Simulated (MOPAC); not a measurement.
# CH3FMgO (SMILES C[O][Mg][F]): PM6-ORG

Aim: a geometry optimisation of CH3FMgO. 

The calculation is run with MOPAC 23.2.5.

11 further runs of the same task are left out: 1 that didn't finish, 10 set aside as unsound or not needed.

## (1) The molecule

CH3FMgO: 7 atoms, total charge 0, spin state singlet. SMILES: `C[O][Mg][F]`. All atoms were displaced at random from a relaxed shape. The run starts from this shape.

Bond lengths: C1–O2 1.365 Å, O2–Mg3 1.759 Å, Mg3–F4 1.734 Å, C1–H5 1.093 Å, C1–H6 1.112 Å, C1–H7 1.109 Å. Angles: C1–O2–Mg3 178.6°, O2–Mg3–F4 178.8°, O2–C1–H5 114.8°, O2–C1–H6 109.9°, O2–C1–H7 111.8°, H5–C1–H6 107.1°, H5–C1–H7 106.9°, H6–C1–H7 105.8°.

## (2) A geometry optimisation at PM6-ORG

mol.mop

```
GNORM=0.05 CYCLES=300 GRADIENTS EF DISP MULLIK PM6-ORG AUX(PRECISION=6) THREADS=1
CH3FMgO, PM6-ORG

C      0.021859     1.134071     0.092768
O      0.010018    -0.227133    -0.013164
Mg    -0.026751    -1.977702    -0.185495
F     -0.080383    -3.698881    -0.388098
H     -0.805922     1.640729    -0.409094
H     -0.014885     1.430971     1.163806
H      0.958017     1.571263    -0.310023
```

Command:

```sh
$ mopac mol.mop
```

mol.out:

```text
MOPAC v23.2.5
PM6-ORG CALCULATION RESULTS
[...]
 *  GNORM      - EXIT WHEN GRADIENT NORM DROPS BELOW 0.050
[...]
           Empirical Formula: C H3 O Mg F  =     7 atoms
      MOLECULAR POINT GROUP   :   C1
[...]
 CYCLE:     1 TIME:   0.008 TIME LEFT:  2.00D  GRAD.:   113.331 HEAT: -139.6823
[...]
 CYCLE:    21 TIME:   0.000 TIME LEFT:  2.00D  GRAD.:     0.039 HEAT: -144.3002
[...]
     SCF FIELD WAS ACHIEVED
[...]
                              SUM =       -144.30023 KCAL/MOL = FINAL HEAT OF FORMATION
          TOTAL ENERGY            =       -950.33757 EV
          ELECTRONIC ENERGY       =      -1932.25373 EV
          CORE-CORE REPULSION     =        981.91616 EV
          COSMO AREA              =        104.50 SQUARE ANGSTROMS
          COSMO VOLUME            =         81.80 CUBIC ANGSTROMS
          GRADIENT NORM           =          0.03886          =       0.01469 PER ATOM
          IONIZATION POTENTIAL    =         10.068724 EV
          HOMO LUMO ENERGIES (EV) =        -10.069 -0.211
          NO. OF FILLED LEVELS    =         11
          MOLECULAR WEIGHT        =         74.3375         POINT GROUP:  C3v
[...]
                             CARTESIAN COORDINATES
   1    C        0.033355496     1.107790152     0.107966178
   2    O        0.004998374    -0.238792327    -0.026608421
   3   Mg       -0.032419247    -1.903178813    -0.194444988
   4    F       -0.075509590    -3.711190857    -0.376210684
   5    H       -0.826928239     1.564317665    -0.422295548
   6    H       -0.020553919     1.387286282     1.179740450
   7    H        0.971681006     1.516023041    -0.319315421
           Empirical Formula: C H3 O Mg F  =     7 atoms
      MOLECULAR POINT GROUP   :   C3v
[...]
              NET ATOMIC CHARGES AND DIPOLE CONTRIBUTIONS
  ATOM NO.   TYPE          CHARGE      No. of ELECS.   s-Pop       p-Pop
    1          C           0.315138        3.6849     0.96047     2.72439
    2          O          -0.736453        6.7365     1.77623     4.96022
    3         Mg           0.979492        1.0205     0.20668     0.81383
    4          F          -0.553143        7.5531     1.95882     5.59432
    5          H          -0.001696        1.0017     1.00170
    6          H          -0.001663        1.0017     1.00166
    7          H          -0.001674        1.0017     1.00167
 DIPOLE           X         Y         Z       TOTAL
 POINT-CHG.     0.080     3.392     0.339     3.410
 HYBRID         0.002     0.005     0.001     0.006
 SUM            0.082     3.397     0.340     3.415
[...]
 * JOB ENDED NORMALLY *
[...]
```

Run time: 0.08 s. Hardware: 1 thread of Arm Neoverse N1, shared host.

The path in brief:

```
step  energy from the first frame kept (eV)  largest force (eV/Å)
   0                                 0.0000                4.0643
   1                                -0.1373                1.2757
   2                                -0.1495                1.7427
   3                                -0.1668                1.2555
   4                                -0.1762                1.1521
   5                                -0.1910                0.5132
   6                                -0.1968                0.2232
   7                                -0.1991                0.1408
   8                                -0.1998                0.0632
   9                                -0.2001                0.0232
  10                                -0.2001                0.0183
  11                                -0.2002                0.0097
  12                                -0.2002                0.0067
  13                                -0.2002                0.0057
  14                                -0.2002                0.0050
  15                                -0.2002                0.0050
  16                                -0.2002                0.0039
  17                                -0.2003                0.0021
  18                                -0.2003                0.0016
  19                                -0.2003                0.0012
  20                                -0.2003                0.0009
```

After the run. Bond lengths: C1–O2 1.354 Å, O2–Mg3 1.673 Å, Mg3–F4 1.818 Å, C1–H5 1.109 Å, C1–H6 1.109 Å, C1–H7 1.109 Å. Angles: C1–O2–Mg3 179.9°, O2–Mg3–F4 179.9°, O2–C1–H5 110.2°, O2–C1–H6 110.2°, O2–C1–H7 110.2°, H5–C1–H6 108.7°, H5–C1–H7 108.7°, H6–C1–H7 108.7°.

## (3) Outcome

At PM6-ORG:

| quantity | value |
| --- | --- |
| total energy at the end | -34.92426 Eh |
| dipole moment | 3.41 D |
| HOMO energy | -10.07 eV |
| LUMO energy | -0.21 eV |
| HOMO–LUMO gap | 9.86 eV |
| dispersion energy | -29.96 kJ/mol |
| heat of formation | -144.3 kcal/mol |

What this shows: At the final geometry: Bond lengths: C1–O2 1.354 Å, O2–Mg3 1.673 Å, Mg3–F4 1.818 Å, C1–H5 1.109 Å, C1–H6 1.109 Å, C1–H7 1.109 Å. Angles: C1–O2–Mg3 179.9°, O2–Mg3–F4 179.9°, O2–C1–H5 110.2°, O2–C1–H6 110.2°, O2–C1–H7 110.2°, H5–C1–H6 108.7°, H5–C1–H7 108.7°, H6–C1–H7 108.7°. The optimisation took 20 steps and changed the energy by -0.200 eV.
